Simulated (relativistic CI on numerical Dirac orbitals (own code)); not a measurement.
# Ions with 77 electrons, Rg³⁴⁺ to Lv³⁹⁺: levels along an isoelectronic sequence

How do the lowest levels of 77-electron ions move as Z rises from 111 to 116? Each ion is run with the same configurations.

Program: relativistic CI on numerical Dirac orbitals (own code) version 2. Level of theory: Dirac-Coulomb-Breit CI, KLI orbitals optimised for each configuration, model QED (radiative potential, 1s self-energy scaled to tabulated hydrogen-like ionisation energies). These are calculated values, not measurements, unless marked.

## Step 1: The atom as given

```
electrons      : 77
ions           : Rg³⁴⁺, Cn³⁵⁺, Fl³⁷⁺, Mc³⁸⁺, Lv³⁹⁺
configurations : [Xe] 4f14 5d9; [Xe] 4f14 5d7 6s2; [Xe] 4f14 5d8 5f; [Xe] 4f14 5d8 6s; [Kr] 4d10 4f14 5s2 5p5 5d10; [Xe] 4f14 5d8 6p; [Xe] 4f14 5d7 6s 6p
```

## Step 2: Rg³⁴⁺ (Z = 111)

The run's settings:

```ini
atom Rg  Z=111  charge=34  electrons=77
nucleus A=282  rms_radius_fm=6.0522
hamiltonian dirac-coulomb  breit=on  qed=on  c_scale=1
orbitals kli  potential=per-configuration
slater_scale 1
correlation none
mixing on
configurations
  [Xe] 4f14 5d9
  [Xe] 4f14 5d7 6s2
  [Xe] 4f14 5d8 5f
  [Xe] 4f14 5d8 6s
  [Kr] 4d10 4f14 5s2 5p5 5d10
  [Xe] 4f14 5d8 6p
  [Xe] 4f14 5d7 6s 6p
end
```

From the run's result record (rounded, not every field):

```text
{
  "status": "converged",
  "levels [i, E_cm, J2, conf, term, w_term, jj, w_jj, g, tau_s]": [
    [0, 0, 5, "5p6 5d9", "2D", 0.9999, "5d5/2^5", 0.9999, 1.197, "-"],
    [1, 283057.6, 3, "5p6 5d9", "2D", 0.9999, "5d3/2^3 5d5/2^6", 0.9999, 0.7953, 2.743e-06],
    [2, 1556374.1, 3, "5p6 5d8 5f", "4P*", 0.2778, "5d5/2^4 5f5/2", 0.7677, 1.464, 1.638e-10],
    [3, 1558342.4, 5, "5p6 5d8 5f", "4D*", 0.2723, "5d5/2^4 5f5/2", 0.9941, 1.149, 1.149e-09],
    [4, 1570773.9, 7, "5p6 5d8 5f", "4F*", 0.4287, "5d5/2^4 5f5/2", 0.9235, 1.172, 9.839e-08],
    [5, 1588581, 13, "5p6 5d8 5f", "2I*", 0.4329, "5d5/2^4 5f5/2", 0.9952, 1.071, "-"],
    [6, 1592321.4, 9, "5p6 5d8 5f", "4G*", 0.3526, "5d5/2^4 5f5/2", 0.9482, 1.124, "-"],
    [7, 1593048.5, 5, "5p6 5d8 5f", "2F*", 0.3838, "5d5/2^4 5f5/2", 0.9205, 1.104, 9.044e-10],
    [8, 1601911.9, 11, "5p6 5d8 5f", "4H*", 0.3858, "5d5/2^4 5f5/2", 0.9573, 1.106, "-"],
    [9, 1603185.4, 3, "5p5 5d10", "2P*", 0.478, "5p3/2^3", 0.478, 1.264, 1.864e-11],
    [10, 1615275.4, 7, "5p6 5d8 5f", "2G*", 0.3276, "5d5/2^4 5f5/2", 0.9271, 1.088, 1.77e-09],
    [11, 1617500.3, 3, "5p6 5d8 5f", "2D*", 0.5037, "5d5/2^4 5f5/2", 0.937, 0.9093, 2.151e-09],
    [12, 1631396, 9, "5p6 5d8 5f", "2H*", 0.3769, "5d5/2^4 5f5/2", 0.9623, 1.03, "-"],
    [13, 1635637.8, 1, "5p6 5d8 5f", "2P*", 0.4698, "5d5/2^4 5f5/2", 0.9617, 0.4408, 2.083e-09],
    [14, 1644094.3, 15, "5p6 5d8 5f", "4I*", 0.8357, "5d5/2^4 5f7/2", 0.9979, 1.175, 0.0004603],
    [15, 1645942.1, 1, "5p6 5d8 5f", "2P*", 0.4904, "5d5/2^4 5f7/2", 0.9606, 1.272, 7.049e-10],
    [16, 1649824.6, 9, "5p6 5d8 5f", "2G*", 0.5385, "5d5/2^4 5f7/2", 0.9363, 1.148, 9.096e-06],
    [17, 1657671.5, 13, "5p6 5d8 5f", "4H*", 0.6866, "5d5/2^4 5f7/2", 0.992, 1.177, 0.0003756],
    [18, 1671046.3, 7, "5p6 5d8 5f", "2F*", 0.4796, "5d5/2^4 5f7/2", 0.9317, 1.128, 2.994e-09],
    [19, 1675634.8, 11, "5p6 5d8 5f", "2H*", 0.4691, "5d5/2^4 5f7/2", 0.9595, 1.155, "-"],
    "... 20 more rows left out ..."
  ],
  "lines, the strongest and those to the lowest levels [upper, lower, type, S_au, A_per_s, branching]": [
    [1, 0, "M1", 2.371, 3.627e+05, 0.9948],
    [6, 0, "M2", 3.327e-05, 3814, "-"],
    [9, 0, "E1", 0.02174, 4.538e+10, 0.8457],
    [12, 0, "M2", 1.152e-05, 1491, "-"],
    [16, 0, "M2", 0.0007761, 1.062e+05, 0.9663],
    [21, 0, "M2", 1.322e-05, 2097, "-"],
    [25, 0, "E1", 0.1615, 4.279e+11, 0.991],
    [26, 0, "E1", 0.3245, 4.444e+11, 1],
    [27, 0, "E1", 0.2638, 4.837e+11, 0.9997],
    [28, 0, "E1", 0.03008, 4.146e+10, 1]
  ],
  "n_levels_all": 378,
  "total_energy [Ha]": -45533.042829,
  "configurations [conf, odd, states, E_av_cm, breit_Ha, qed_Ha, corr_Ha]": [
    ["5p6 5d9", 0, 10, 113420, 76.67, 55.05, "-"],
    ["5p6 5d7 6s2", 0, 120, 4.18326e+06, 76.68, 55.12, "-"],
    ["5p6 5d8 5f", 1, 630, 1.8936e+06, 76.64, 55.05, "-"],
    ["5p6 5d8 6s", 0, 90, 2.13129e+06, 76.67, 55.09, "-"],
    ["5p5 5d10", 1, 6, 2.3028e+06, 76.61, 55.04, "-"],
    ["5p6 5d8 6p", 1, 270, 3.03491e+06, 76.67, 55.06, "-"],
    ["5p6 5d7 6s 6p", 1, 1440, 5.06661e+06, 76.68, 55.09, "-"]
  ]
}
```

Wall time 1 s (1 thread, shared host).

## Step 3: Cn³⁵⁺ (Z = 112)

Settings: those of step 2 with these lines changed.

```diff
@@ -1,3 +1,3 @@
-atom Rg  Z=111  charge=34  electrons=77
-nucleus A=282  rms_radius_fm=6.0522
+atom Cn  Z=112  charge=35  electrons=77
+nucleus A=285  rms_radius_fm=6.0716
 hamiltonian dirac-coulomb  breit=on  qed=on  c_scale=1
```

Results of the run:

```text
{
  "status": "converged",
  "levels [i, E_cm, J2, conf, term, w_term, jj, w_jj, g, tau_s]": [
    [0, 0, 5, "5p6 5d9", "2D", 0.9999, "5d5/2^5", 0.9999, 1.196, "-"],
    [1, 300092.37, 3, "5p6 5d9", "2D", 0.9999, "5d3/2^3 5d5/2^6", 0.9999, 0.7951, 2.303e-06],
    [2, 1594461.8, 3, "5p6 5d8 5f", "4P*", 0.2947, "5d5/2^4 5f5/2", 0.8183, 1.468, 2.586e-10],
    [3, 1594518.9, 5, "5p6 5d8 5f", "4D*", 0.2719, "5d5/2^4 5f5/2", 0.9945, 1.148, 1.061e-09],
    [4, 1607478.9, 7, "5p6 5d8 5f", "4F*", 0.4248, "5d5/2^4 5f5/2", 0.9269, 1.169, 2.265e-08],
    [5, 1625300.9, 13, "5p6 5d8 5f", "2I*", 0.4349, "5d5/2^4 5f5/2", 0.9956, 1.071, "-"],
    [6, 1629333.8, 9, "5p6 5d8 5f", "4G*", 0.3506, "5d5/2^4 5f5/2", 0.954, 1.121, "-"],
    [7, 1630176.8, 5, "5p6 5d8 5f", "2F*", 0.3839, "5d5/2^4 5f5/2", 0.9246, 1.102, 1.081e-09],
    [8, 1639061.4, 11, "5p6 5d8 5f", "4H*", 0.3831, "5d5/2^4 5f5/2", 0.9609, 1.105, "-"],
    [9, 1646358.3, 3, "5p5 5d10", "2P*", 0.5061, "5p3/2^3", 0.5061, 1.268, 1.825e-11],
    [10, 1652767, 7, "5p6 5d8 5f", "2G*", 0.3309, "5d5/2^4 5f5/2", 0.9346, 1.084, 1.826e-09],
    [11, 1655043.9, 3, "5p6 5d8 5f", "2D*", 0.5159, "5d5/2^4 5f5/2", 0.9177, 0.8999, 6.966e-08],
    [12, 1669052, 9, "5p6 5d8 5f", "2H*", 0.3756, "5d5/2^4 5f5/2", 0.9678, 1.03, "-"],
    [13, 1673327.7, 1, "5p6 5d8 5f", "2P*", 0.477, "5d5/2^4 5f5/2", 0.9772, 0.4287, 1.883e-09],
    "... 26 more rows left out ..."
  ],
  "n_levels_all": 378,
  "total_energy [Ha]": -46645.99903,
  "configurations [conf, odd, states, E_av_cm, breit_Ha, qed_Ha, corr_Ha]": [
    ["5p6 5d9", 0, 10, 120240, 79.48, 56.93, "-"],
    ["5p6 5d7 6s2", 0, 120, 4.335e+06, 79.49, 56.99, "-"],
    ["5p6 5d8 5f", 1, 630, 1.94747e+06, 79.45, 56.93, "-"],
    ["5p6 5d8 6s", 0, 90, 2.21045e+06, 79.48, 56.96, "-"],
    ["5p5 5d10", 1, 6, 2.39102e+06, 79.42, 56.91, "-"],
    ["5p6 5d8 6p", 1, 270, 3.16236e+06, 79.48, 56.94, "-"],
    ["5p6 5d7 6s 6p", 1, 1440, 5.26633e+06, 79.49, 56.97, "-"]
  ]
}
```

Wall time 0.99 s (1 thread, shared host).

## Step 4: Fl³⁷⁺ (Z = 114)

Settings: those of step 3 with these lines changed.

```diff
@@ -1,3 +1,3 @@
-atom Cn  Z=112  charge=35  electrons=77
-nucleus A=285  rms_radius_fm=6.0716
+atom Fl  Z=114  charge=37  electrons=77
+nucleus A=290  rms_radius_fm=6.1036
 hamiltonian dirac-coulomb  breit=on  qed=on  c_scale=1
```

Results of the run:

```text
{
  "status": "converged",
  "levels [i, E_cm, J2, conf, term, w_term, jj, w_jj, g, tau_s]": [
    [0, 0, 5, "5p6 5d9", "2D", 0.9999, "5d5/2^5", 0.9999, 1.196, "-"],
    [1, 336314.78, 3, "5p6 5d9", "2D", 0.9999, "5d3/2^3 5d5/2^6", 0.9999, 0.7948, 1.637e-06],
    [2, 1666609.7, 5, "5p6 5d8 5f", "4D*", 0.2711, "5d5/2^4 5f5/2", 0.9951, 1.148, 9.11e-10],
    [3, 1669596.3, 3, "5p6 5d8 5f", "4P*", 0.3173, "5d5/2^4 5f5/2", 0.8871, 1.472, 5.04e-10],
    [4, 1680628.1, 7, "5p6 5d8 5f", "4F*", 0.4172, "5d5/2^4 5f5/2", 0.9332, 1.165, 5.133e-09],
    [5, 1698456.4, 13, "5p6 5d8 5f", "2I*", 0.4385, "5d5/2^4 5f5/2", 0.9963, 1.07, "-"],
    [6, 1703045.9, 9, "5p6 5d8 5f", "4G*", 0.3465, "5d5/2^4 5f5/2", 0.9633, 1.116, "-"],
    [7, 1704160.3, 5, "5p6 5d8 5f", "2F*", 0.3842, "5d5/2^4 5f5/2", 0.932, 1.099, 1.682e-09],
    [8, 1713064.1, 11, "5p6 5d8 5f", "4H*", 0.3779, "5d5/2^4 5f5/2", 0.967, 1.102, "-"],
    [9, 1727428.2, 7, "5p6 5d8 5f", "2G*", 0.3363, "5d5/2^4 5f5/2", 0.9468, 1.078, 1.981e-09],
    [10, 1729078.3, 3, "5p6 5d8 5f", "2D*", 0.4007, "5d5/2^4 5f5/2", 0.9471, 0.9791, 1.464e-10],
    [11, 1735760.3, 3, "5p5 5d10", "2P*", 0.504, "5p3/2^3", 0.504, 1.182, 2.265e-11],
    [12, 1744044.8, 9, "5p6 5d8 5f", "2H*", 0.374, "5d5/2^4 5f5/2", 0.9751, 1.029, "-"],
    [13, 1748328.3, 1, "5p6 5d8 5f", "2P*", 0.4845, "5d5/2^4 5f5/2", 0.9887, 0.4191, 1.808e-09],
    "... 26 more rows left out ..."
  ],
  "n_levels_all": 378,
  "total_energy [Ha]": -48939.380895,
  "configurations [conf, odd, states, E_av_cm, breit_Ha, qed_Ha, corr_Ha]": [
    ["5p6 5d9", 0, 10, 134741, 85.39, 60.72, "-"],
    ["5p6 5d7 6s2", 0, 120, 4.63398e+06, 85.4, 60.8, "-"],
    ["5p6 5d8 5f", 1, 630, 2.05705e+06, 85.36, 60.72, "-"],
    ["5p6 5d8 6s", 0, 90, 2.36697e+06, 85.4, 60.76, "-"],
    ["5p5 5d10", 1, 6, 2.57714e+06, 85.33, 60.71, "-"],
    ["5p6 5d8 6p", 1, 270, 3.42222e+06, 85.4, 60.73, "-"],
    ["5p6 5d7 6s 6p", 1, 1440, 5.66807e+06, 85.4, 60.77, "-"]
  ]
}
```

It took 0.91 s on 1 thread, shared host.

## Step 5: Mc³⁸⁺ (Z = 115)

Settings: those of step 4 with these lines changed.

```diff
@@ -1,2 +1,2 @@
-atom Fl  Z=114  charge=37  electrons=77
+atom Mc  Z=115  charge=38  electrons=77
 nucleus A=290  rms_radius_fm=6.1036
```

Results of the run:

```text
{
  "status": "converged",
  "levels [i, E_cm, J2, conf, term, w_term, jj, w_jj, g, tau_s]": [
    [0, 0, 5, "5p6 5d9", "2D", 0.9999, "5d5/2^5", 0.9999, 1.196, "-"],
    [1, 355539.21, 3, "5p6 5d9", "2D", 0.9999, "5d3/2^3 5d5/2^6", 0.9999, 0.7946, 1.386e-06],
    [2, 1702532.6, 5, "5p6 5d8 5f", "4D*", 0.2707, "5d5/2^4 5f5/2", 0.9953, 1.147, 8.467e-10],
    [3, 1706734.9, 3, "5p6 5d8 5f", "4P*", 0.3243, "5d5/2^4 5f5/2", 0.9092, 1.473, 4.923e-10],
    [4, 1717080.2, 7, "5p6 5d8 5f", "4F*", 0.4136, "5d5/2^4 5f5/2", 0.9361, 1.163, 3.155e-09],
    [5, 1734900.9, 13, "5p6 5d8 5f", "2I*", 0.4401, "5d5/2^4 5f5/2", 0.9966, 1.069, "-"],
    [6, 1739756.4, 9, "5p6 5d8 5f", "4G*", 0.3446, "5d5/2^4 5f5/2", 0.967, 1.113, "-"],
    [7, 1741023.9, 5, "5p6 5d8 5f", "2F*", 0.3843, "5d5/2^4 5f5/2", 0.9354, 1.097, 2.224e-09],
    [8, 1749926.6, 11, "5p6 5d8 5f", "4H*", 0.3754, "5d5/2^4 5f5/2", 0.9697, 1.101, "-"],
    [9, 1764609.3, 7, "5p6 5d8 5f", "2G*", 0.3384, "5d5/2^4 5f5/2", 0.9518, 1.076, 2.081e-09],
    [10, 1766417.1, 3, "5p6 5d8 5f", "2D*", 0.4471, "5d5/2^4 5f5/2", 0.9699, 0.942, 3.669e-10],
    [11, 1781035.6, 3, "5p5 5d10", "2P*", 0.5371, "5p3/2^3", 0.5371, 1.217, 2.263e-11],
    [12, 1781395.3, 9, "5p6 5d8 5f", "2H*", 0.3736, "5d5/2^4 5f5/2", 0.9778, 1.029, "-"],
    [13, 1785672.2, 1, "5p6 5d8 5f", "2P*", 0.4866, "5d5/2^4 5f5/2", 0.9913, 0.4166, 1.828e-09],
    "... 26 more rows left out ..."
  ],
  "n_levels_all": 378,
  "total_energy [Ha]": -50121.78087,
  "configurations [conf, odd, states, E_av_cm, breit_Ha, qed_Ha, corr_Ha]": [
    ["5p6 5d9", 0, 10, 142438, 88.51, 62.64, "-"],
    ["5p6 5d7 6s2", 0, 120, 4.78028e+06, 88.52, 62.72, "-"],
    ["5p6 5d8 5f", 1, 630, 2.1128e+06, 88.47, 62.64, "-"],
    ["5p6 5d8 6s", 0, 90, 2.44386e+06, 88.52, 62.68, "-"],
    ["5p5 5d10", 1, 6, 2.67541e+06, 88.44, 62.62, "-"],
    ["5p6 5d8 6p", 1, 270, 3.55447e+06, 88.52, 62.65, "-"],
    ["5p6 5d7 6s 6p", 1, 1440, 5.86943e+06, 88.52, 62.69, "-"]
  ]
}
```

Run time: 0.98 s. Hardware: 1 thread, shared host.

## Step 6: Lv³⁹⁺ (Z = 116)

Settings: those of step 5 with these lines changed.

```diff
@@ -1,3 +1,3 @@
-atom Mc  Z=115  charge=38  electrons=77
-nucleus A=290  rms_radius_fm=6.1036
+atom Lv  Z=116  charge=39  electrons=77
+nucleus A=293  rms_radius_fm=6.1226
 hamiltonian dirac-coulomb  breit=on  qed=on  c_scale=1
```

Results of the run:

```text
{
  "status": "converged",
  "levels [i, E_cm, J2, conf, term, w_term, jj, w_jj, g, tau_s]": [
    [0, 0, 5, "5p6 5d9", "2D", 0.9999, "5d5/2^5", 0.9999, 1.196, "-"],
    [1, 375533.37, 3, "5p6 5d9", "2D", 0.9999, "5d3/2^3 5d5/2^6", 0.9999, 0.7944, 1.176e-06],
    [2, 1738384.1, 5, "5p6 5d8 5f", "4D*", 0.2704, "5d5/2^4 5f5/2", 0.9956, 1.147, 7.883e-10],
    [3, 1743649.9, 3, "5p6 5d8 5f", "4P*", 0.3296, "5d5/2^4 5f5/2", 0.9256, 1.473, 3.943e-10],
    [4, 1753461, 7, "5p6 5d8 5f", "4F*", 0.4101, "5d5/2^4 5f5/2", 0.9388, 1.161, 2.11e-09],
    [5, 1771267.5, 13, "5p6 5d8 5f", "2I*", 0.4416, "5d5/2^4 5f5/2", 0.9969, 1.069, "-"],
    [6, 1776382.1, 9, "5p6 5d8 5f", "4G*", 0.3426, "5d5/2^4 5f5/2", 0.9703, 1.111, "-"],
    [7, 1777812.6, 5, "5p6 5d8 5f", "2F*", 0.3845, "5d5/2^4 5f5/2", 0.9386, 1.095, 3.104e-09],
    [8, 1786707.6, 11, "5p6 5d8 5f", "4H*", 0.373, "5d5/2^4 5f5/2", 0.9721, 1.1, "-"],
    [9, 1801703.2, 7, "5p6 5d8 5f", "2G*", 0.3402, "5d5/2^4 5f5/2", 0.9562, 1.074, 2.201e-09],
    [10, 1803549.4, 3, "5p6 5d8 5f", "2D*", 0.4595, "5d5/2^4 5f5/2", 0.9732, 0.9313, 6.168e-10],
    [11, 1818661.5, 9, "5p6 5d8 5f", "2H*", 0.3733, "5d5/2^4 5f5/2", 0.98, 1.029, "-"],
    [12, 1822929.1, 1, "5p6 5d8 5f", "2P*", 0.4883, "5d5/2^4 5f5/2", 0.993, 0.4147, 1.868e-09],
    [13, 1827053.8, 3, "5p5 5d10", "2P*", 0.5404, "5p3/2^3", 0.5404, 1.225, 2.491e-11],
    "... 26 more rows left out ..."
  ],
  "n_levels_all": 378,
  "total_energy [Ha]": -51327.849321,
  "configurations [conf, odd, states, E_av_cm, breit_Ha, qed_Ha, corr_Ha]": [
    ["5p6 5d9", 0, 10, 150444, 91.74, 64.55, "-"],
    ["5p6 5d7 6s2", 0, 120, 4.92434e+06, 91.75, 64.63, "-"],
    ["5p6 5d8 5f", 1, 630, 2.16923e+06, 91.7, 64.54, "-"],
    ["5p6 5d8 6s", 0, 90, 2.5198e+06, 91.74, 64.59, "-"],
    ["5p5 5d10", 1, 6, 2.77737e+06, 91.66, 64.52, "-"],
    ["5p6 5d8 6p", 1, 270, 3.68819e+06, 91.74, 64.56, "-"],
    ["5p6 5d7 6s 6p", 1, 1440, 6.07101e+06, 91.75, 64.6, "-"]
  ]
}
```

Wall time 0.92 s (1 thread, shared host).

## Step 7: The sequence in one table

```csv
ion,lowest level,LS (%),jj (%),excitation 1 (eV),excitation 2 (eV),excitation 3 (eV)
Rg³⁴⁺,5d9 2D5/2,100,100,35.09,192.97,193.21
Cn³⁵⁺,5d9 2D5/2,100,100,37.21,197.69,197.70
Fl³⁷⁺,5d9 2D5/2,100,100,41.70,206.63,207.00
Mc³⁸⁺,5d9 2D5/2,100,100,44.08,211.09,211.61
Lv³⁹⁺,5d9 2D5/2,100,100,46.56,215.53,216.19
```

Levels followed by label (eV):

```csv
Z,5d9 2D5/2,5d9 2D3/2
111,0.00,35.09
112,0.00,37.21
114,0.00,41.70
115,0.00,44.08
116,0.00,46.56
```

## Step 8: Results

```
                        quantity                  value
         lowest level, first ion              5d9 2D5/2
          lowest level, last ion              5d9 2D5/2
     changes of the lowest level                   none
         interval 2D3/2 to 2D5/2  283100 to 375500 cm⁻¹
mean jj purity of the low levels             94 to 97 %
```

**Reading.** The lowest level stays 5d9 2D5/2 throughout. The fine-structure interval of 5d9 2D grows as about Z to the power 6.4 over this range, steeper than the fourth power of a bare nucleus, since the screened charge grows faster than Z and higher orders in (Zα)² add to it. Only the listed configurations are in the model, so lower levels can be missing.
